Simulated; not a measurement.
# MoH5: the cost of one run

Method: DFT PBE, scalar-relativistic, plane waves, PAW.

## 1. Starting point

The structure is hexagonal, space group P6/mmm (No. 191). Conventional cell: a = 4.428 Å, b = 4.428 Å, c = 3.616 Å, α = 90.00°, β = 90.00°, γ = 120.00°. Around H (site symmetry -6m2) lie 9 H at 2.21 to 2.56 Å and 3 Mo at 2.56 Å. H (site symmetry mmm) is surrounded by 8 H at 2.21 Å and 4 Mo at 2.86 Å. Around Mo (site symmetry 6/mmm) lie 18 H at 2.56 to 2.86 Å.

As a file:

```cif
data_structure
_symmetry_space_group_name_H-M 'P 1'
_symmetry_Int_Tables_number 1
_cell_length_a 4.4283
_cell_length_b 4.4283
_cell_length_c 3.6164
_cell_angle_alpha 90.000
_cell_angle_beta 90.000
_cell_angle_gamma 120.000
_cell_volume 61.42
loop_
_atom_site_label
_atom_site_type_symbol
_atom_site_fract_x
_atom_site_fract_y
_atom_site_fract_z
_atom_site_occupancy
H1 H 0.33333 0.66667 0.00000 1
H2 H 0.66667 0.33333 0.00000 1
H3 H 0.50000 0.00000 0.50000 1
H4 H 0.50000 0.50000 0.50000 1
H5 H 0.00000 0.50000 0.50000 1
Mo1 Mo 0.00000 0.00000 0.00000 1
```

A structure generator made this guess: species swapped into a database cell of ErNi5 (P6/mmm, No. 191), with Mo on the Er sites and H on the Ni sites. Lengths come from tabulated atomic sizes and are only a guess.

## 2. Probe: one point on a coarse mesh

input.yaml reads:

```yaml
crystal:
  lattice:
    - [4.42830458, 0.0, 0.0]
    - [-2.21415229, 3.83502426, 0.0]
    - [0.0, 0.0, 3.61635674]
  atoms:
    - { symbol: H, position: [0.33333333, 0.66666667, 0.0] }
    - { symbol: H, position: [0.66666667, 0.33333333, 0.0] }
    - { symbol: H, position: [0.5, 0.0, 0.5] }
    - { symbol: H, position: [0.5, 0.5, 0.5] }
    - { symbol: H, position: [0.0, 0.5, 0.5] }
    - { symbol: Mo, position: [0.0, 0.0, 0.0] }
basis:
  ecutwfc: 420
kpoints:
  mp_grid: { grid: [6, 6, 6] }
hamiltonian:
  xc: pbe
scf:
  occupations: { method: gaussian, width: 0.1 }
  lower_state_search: "off"
output:
  forces: true
  stress: true
  eigenvalues: true
```

The run is started by

```console
$ dft run input.yaml --threads 1 --pin off --max-ram 2560MiB --backend cpu --events-out ev --progress --plain --runs-dir out
```

Q: Estimate wall time and peak memory on 1 thread of Intel Xeon at 2.50GHz (Skylake/Cascade Lake), shared host.

About 3.2 s, with a peak of 0.33 GiB.
